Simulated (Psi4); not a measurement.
# SnS (SMILES [S][Sn]) at wB97M-V/def2-TZVP (core potential)

Aim: the vertical singlet–triplet gap of SnS at wB97M-V/def2-TZVP (core potential), from 2 runs. 

Program for the calculation: Psi4 1.11.

3 further runs of the same task are left out: 1 that didn't finish, 2 set aside as unsound or not needed.

**1. Starting point**

The species is SnS (2 atoms), meant as a singlet with charge 0. SMILES: `[S][Sn]`. Geometry: the measured bond length.

Bond lengths: S1–Sn2 2.209 Å.

**2. The energy at wB97M-V/def2-TZVP (core potential)**

ssn.xyz reads:

```xyz
2
SSn
S      0.000000     0.000000     0.000000
Sn     0.000000     0.000000     2.209026
```

run_ase.py reads:

```python
import numpy as np
from ase.calculators.psi4 import Psi4
from ase.io import read

a = read('ssn.xyz')
calc = Psi4(atoms=a, method='wb97m-v', basis='def2-TZVP', memory='1600MB', num_threads=1, charge=0, multiplicity=1, label='ssn')
calc.psi4.set_options({'puream': True, 'e_convergence': 1e-09, 'd_convergence': 1e-08, 'scf_type': 'pk', 'dft_radial_points': 99, 'dft_spherical_points': 590})
a.calc = calc

print(f'energy: {a.get_potential_energy():.6f} eV')
```

Launch:

```bash
$ python run_ase.py
```

ssn.dat:

```text
[...]
    !!!  WARNING: ECP capability is in beta. Please check occupations closely.  !!!
[...]
  Running in c1 symmetry.
[...]
  Nuclear repulsion =   84.322401889267027
[...]
  Multiplicity = 1
[...]
  Nalpha       = 19
  Nbeta        = 19
[...]
    Number of basis functions: 87
[...]
 WARNING: Atomic UHF is not converging! Try casting from a smaller basis or call Rob at CCMST.
   -------------------------
[...]
   @RKS iter   1:  -612.29928961586222   -1.43570e+00   7.47151e-03 DIIS/ADIIS
[...]
   @RKS iter  13:  -612.48040234993391   -2.01226e-11   4.42915e-09 DIIS
[...]
    Orbital Energies [Eh]
    ---------------------
    Doubly Occupied:
       1A    -89.155625     2A     -8.083893     3A     -5.990331
       4A     -5.989990     5A     -5.989990     6A     -5.273009
       7A     -3.606094     8A     -3.606094     9A     -3.595127
      10A     -1.163928    11A     -1.163928    12A     -1.158894
      13A     -1.155350    14A     -1.155350    15A     -0.780838
      16A     -0.528870    17A     -0.345906    18A     -0.343022
      19A     -0.343022
[...]
  @RKS Final Energy:  -612.48040234993391
   => Energetics <=
    Nuclear Repulsion Energy =             84.3224018892670273
    One-Electron Energy =               -1094.9067992522595887
    Two-Electron Energy =                 430.3466159882938769
    DFT Exchange-Correlation Energy =     -32.3935922281635698
    Empirical Dispersion Energy =           0.0000000000000000
    VV10 Nonlocal Energy =                  0.1509712529283199
    Total Energy =                       -612.4804023499339110
[...]
 Multipole Moments:
 ------------------------------------------------------------------------------------
     Multipole            Electronic (a.u.)      Nuclear  (a.u.)        Total (a.u.)
 ------------------------------------------------------------------------------------
 L = 1.  Multiply by 2.5417464519 to convert [e a0] to [Debye]
 Dipole X            :         -0.0000003            0.0000000           -0.0000003
 Dipole Y            :         -0.0000002            0.0000000           -0.0000002
 Dipole Z            :         34.8057225          -33.3971580            1.4085645
 Magnitude           :                                                    1.4085645
[...]
```

On the terminal:

```text
energy: -16666.440661 eV
```

Run time: 20 s. Hardware: 1 thread of Intel Xeon 6975P-C (Granite Rapids), shared host; peak memory 0.97 GiB.

**3. The triplet**

input.json reads:

```json
{
 "schema_name": "qcschema_input",
 "schema_version": 1,
 "molecule": {
  "schema_name": "qcschema_molecule",
  "schema_version": 2,
  "symbols": ["S", "Sn"],
  "geometry": [0.0, 0.0, 0.0, 0.0, 0.0, 4.17445414],
  "molecular_charge": 0,
  "molecular_multiplicity": 3,
  "fix_symmetry": "c1",
  "fix_com": true,
  "fix_orientation": true
 },
 "driver": "energy",
 "model": {
  "method": "wb97m-v",
  "basis": "def2-TZVP"
 },
 "keywords": {
  "reference": "uks",
  "puream": true,
  "e_convergence": 1e-09,
  "d_convergence": 1e-08,
  "scf_type": "pk",
  "dft_radial_points": 99,
  "dft_spherical_points": 590,
  "maxiter": 100
 }
}
```

Launch:

```bash
$ psi4 --qcschema input.json -n 1 --memory 1600MB
```

stdout:

```text
[...]
    !!!  WARNING: ECP capability is in beta. Please check occupations closely.  !!!
[...]
  Running in c1 symmetry.
[...]
  Nuclear repulsion =   84.322401970380739
[...]
  Multiplicity = 3
[...]
  Nalpha       = 20
  Nbeta        = 18
[...]
    Number of basis functions: 87
[...]
 WARNING: Atomic UHF is not converging! Try casting from a smaller basis or call Rob at CCMST.
   -------------------------
[...]
   @UKS iter   1:  -612.20347139866146   -1.21757e+00   7.15454e-03 DIIS/ADIIS
[...]
   @UKS iter  28:  -612.37338421935704   -1.31990e-10   4.67318e-09 DIIS
[...]
   @S^2 Observed:                2.010174789E+00
[...]
    Orbital Energies [Eh]
    ---------------------
    Alpha Occupied:
       1A    -89.186829     2A     -8.114816     3A     -6.031386
       4A     -6.018725     5A     -6.017604     6A     -5.282058
       7A     -3.615341     8A     -3.612779     9A     -3.606201
      10A     -1.179742    11A     -1.172969    12A     -1.166454
      13A     -1.165297    14A     -1.165057    15A     -0.816502
      16A     -0.567122    17A     -0.392856    18A     -0.379754
      19A     -0.369045    20A     -0.238991
    Alpha Virtual:
      21A     -0.038505    22A      0.053932    23A      0.130129
      24A      0.134829    25A      0.166442    26A      0.208589
[...]
  @UKS Final Energy:  -612.37338421935704
   => Energetics <=
    Nuclear Repulsion Energy =             84.3224019703807386
    One-Electron Energy =               -1094.2064812200028427
    Two-Electron Energy =                 429.7431673653572375
    DFT Exchange-Correlation Energy =     -32.3833540726177276
    Empirical Dispersion Energy =           0.0000000000000000
    VV10 Nonlocal Energy =                  0.1508817375254982
    Total Energy =                       -612.3733842193570354
[...]
 Multipole Moments:
 ------------------------------------------------------------------------------------
     Multipole            Electronic (a.u.)      Nuclear  (a.u.)        Total (a.u.)
 ------------------------------------------------------------------------------------
 L = 1.  Multiply by 2.5417464519 to convert [e a0] to [Debye]
 Dipole X            :          0.0000049            0.0000000            0.0000049
 Dipole Y            :          0.0000024            0.0000000            0.0000024
 Dipole Z            :        -90.7885122           91.8379911            1.0494788
 Magnitude           :                                                    1.0494788
[...]
```

The result, in JSON:

```text
{
 "driver": "energy",
 "model": {
  "method": "wb97m-v",
  "basis": "def2-TZVP"
 },
 "success": true,
 "return_result": -612.373384219357,
 "properties": {
  "calcinfo_nbasis": 87,
  "calcinfo_nmo": 87,
  "calcinfo_nalpha": 20,
  "calcinfo_nbeta": 18,
  "calcinfo_natom": 2,
  "nuclear_repulsion_energy": 84.32240197038074,
  "return_energy": -612.373384219357,
  "scf_one_electron_energy": -1094.2064812200028,
  "scf_two_electron_energy": 429.74316736535724,
  "scf_vv10_energy": 0.15088173752549822,
  "scf_xc_energy": -32.38335407261773,
  "scf_dipole_moment": [4.871559575428749e-06, 2.443928678673081e-06, 1.049478842416292],
  "scf_total_energy": -612.373384219357,
  "scf_iterations": 28
 }
}
```

Run time: 39 s. Hardware: 1 thread of Intel Xeon 6975P-C (Granite Rapids), shared host; peak memory 0.96 GiB.

**4. Outcome**

Level: wB97M-V/def2-TZVP (core potential).

```
                                        quantity          value
                           singlet: total energy  -612.48040 Eh
                          singlet: dipole moment         3.58 D
                            singlet: HOMO energy       -9.33 eV
                            singlet: LUMO energy       -0.75 eV
                          singlet: HOMO–LUMO gap        8.58 eV
                           triplet: total energy  -612.37338 Eh
                          triplet: dipole moment         2.67 D
     triplet: HOMO energy (highest over α and β)       -6.50 eV
      triplet: LUMO energy (lowest over α and β)       -3.64 eV
                                   triplet: ⟨S²⟩          2.010
vertical energy of the triplet above the singlet       2.912 eV
```

At this shape the triplet lies 2.91 eV (281 kJ/mol) above the singlet.
